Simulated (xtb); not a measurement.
# C2H9InO (SMILES [CH3][InH-]([CH3])[OH2+]): GFN2-xTB

We compute a single-point energy of C2H9InO. 

Program for the calculation: xtb 6.7.1 later snapshot.

2 further runs of the same task are left out: 2 set aside as unsound or not needed.

### Step 1. Starting point

C2H9InO: 13 atoms, total charge 0, spin state singlet. As SMILES, `[CH3][InH-]([CH3])[OH2+]`. Geometry: relaxed at PBE0-D4/def2-TZVP. This is one conformer, not always the lowest.

Bond lengths: C1–In2 2.171 Å, In2–C3 2.171 Å, In2–O4 2.469 Å, C1–H5 1.093 Å, C1–H6 1.093 Å, C1–H7 1.093 Å, In2–H8 1.734 Å, C3–H9 1.093 Å, C3–H10 1.093 Å, C3–H11 1.093 Å, O4–H12 0.962 Å, O4–H13 0.962 Å. Some angles: C1–In2–C3 118.5°, C1–In2–O4 91.5°, C3–In2–O4 91.4°, C1–In2–H8 120.0°, C3–In2–H8 120.0°, O4–In2–H8 99.1°, In2–C1–H5 110.2°, In2–C1–H6 111.5°, In2–C1–H7 111.3°, In2–C3–H9 110.2°.

### Step 2. A single-point energy at GFN2-xTB

The input, input.inp:

```
$scc
   guess=goedecker
$end
```

The input, geom.xyz:

```xyz
13

C     -1.12080     1.58110    -0.49000
In    -0.29790    -0.41140    -0.74900
C      1.82800    -0.70540    -0.41920
O     -0.80500    -0.99440     1.59590
H     -1.07780     2.13330    -1.43210
H     -0.55840     2.15310     0.25190
H     -2.16970     1.54090    -0.18640
H     -1.23000    -1.63860    -1.54410
H      2.38080    -0.54120    -1.34770
H      2.21810    -0.00510     0.32340
H      2.04180    -1.72580    -0.09170
H      0.01290    -1.18370     2.06580
H     -1.20180    -0.23760     2.03800
```

Launch:

```bash
$ xtb geom.xyz --gfn 2 --input input.inp --sp > out.txt
```

Output:

```text
* xtb version 6.7.1
[...]
          :  # basis functions                  31          :
[...]
          :  # electrons                        26          :
[...]
          :  Hamiltonian                  GFN2-xTB          :
[...]
          :  net charge                          0          :
          :  unpaired electrons                  0          :
[...]
   *** convergence criteria satisfied after 12 iterations ***
[...]
         ::                     SUMMARY                     ::
         :::::::::::::::::::::::::::::::::::::::::::::::::::::
         :: total energy             -14.094384370491 Eh    ::
         :: gradient norm              0.018310942718 Eh/a0 ::
         :: HOMO-LUMO gap              5.035645501045 eV    ::
         ::.................................................::
         :: SCC energy               -14.241069620000 Eh    ::
         :: -> isotropic ES            0.038150202574 Eh    ::
         :: -> anisotropic ES          0.005689978646 Eh    ::
         :: -> anisotropic XC          0.004089057427 Eh    ::
         :: -> dispersion             -0.005899404862 Eh    ::
         :: repulsion energy           0.146685249509 Eh    ::
         :: add. restraining           0.000000000000 Eh    ::
         :: total charge              -0.000000000000 e     ::
         :::::::::::::::::::::::::::::::::::::::::::::::::::::
[...]
        13        2.0000           -0.3633596              -9.8875 (HOMO)
        14                         -0.1783030              -4.8519 (LUMO)
[...]
     #   Z          covCN         q      C6AA      α(0)
     1   6          3.629    -0.169    24.277     7.096
     2  49          3.091     0.051   280.606    31.606
     3   6          3.629    -0.169    24.277     7.096
     4   8          2.085    -0.463    22.050     6.342
     5   1          0.925     0.034     2.534     2.489
     6   1          0.925     0.035     2.510     2.477
     7   1          0.925     0.035     2.511     2.478
     8   1          0.899    -0.110     5.952     3.817
     9   1          0.925     0.034     2.534     2.490
    10   1          0.925     0.035     2.511     2.478
    11   1          0.925     0.035     2.511     2.478
    12   1          0.805     0.326     0.647     1.264
    13   1          0.805     0.326     0.647     1.264
[...]
     #   Z sym  total        # sym  WBO       # sym  WBO       # sym  WBO
 ---------------------------------------------------------------------------
     1   6      3.948 --     5      0.951     7      0.947     6      0.943
                             2      0.820     3      0.146     8      0.124
     2  49      2.990 --     1      0.820     3      0.820     8      0.727
                             4      0.314
     3   6      3.948 --     9      0.951    11      0.947    10      0.943
                             2      0.820     1      0.146     8      0.124
     4   8      2.115 --    13      0.883    12      0.883     2      0.314
     5   1      0.999 --     1      0.951
     6   1      0.999 --     1      0.943
     7   1      0.998 --     1      0.947
     8   1      0.988 --     2      0.727     1      0.124     3      0.124
     9   1      0.999 --     3      0.951
    10   1      0.999 --     3      0.943
[...]
molecular dipole:
                 x           y           z       tot (Debye)
 q only:        0.158       0.249       1.518
   full:        0.320       0.462       1.673       4.486
molecular quadrupole (traceless):
[...]
          | TOTAL ENERGY              -14.094384370491 Eh   |
          | GRADIENT NORM               0.018310942718 Eh/α |
          | HOMO-LUMO GAP               5.035645501045 eV   |
           -------------------------------------------------
[...]
```

Standard error:

```text
normal termination of xtb
```

Wall time 0.021 s (1 thread of Arm Neoverse V2, shared host).

### Step 3. Results

Level: GFN2-xTB.

```
                      quantity          value
                  total energy   -14.09438 Eh
                 dipole moment         4.49 D
                   HOMO energy       -9.89 eV
                   LUMO energy       -4.85 eV
                 HOMO–LUMO gap        5.04 eV
             dispersion energy  -15.49 kJ/mol
mean polarisability (D4 model)     73.4 bohr³
```

In words: Mulliken charges run from -0.46 on O4 to +0.33 on H12.
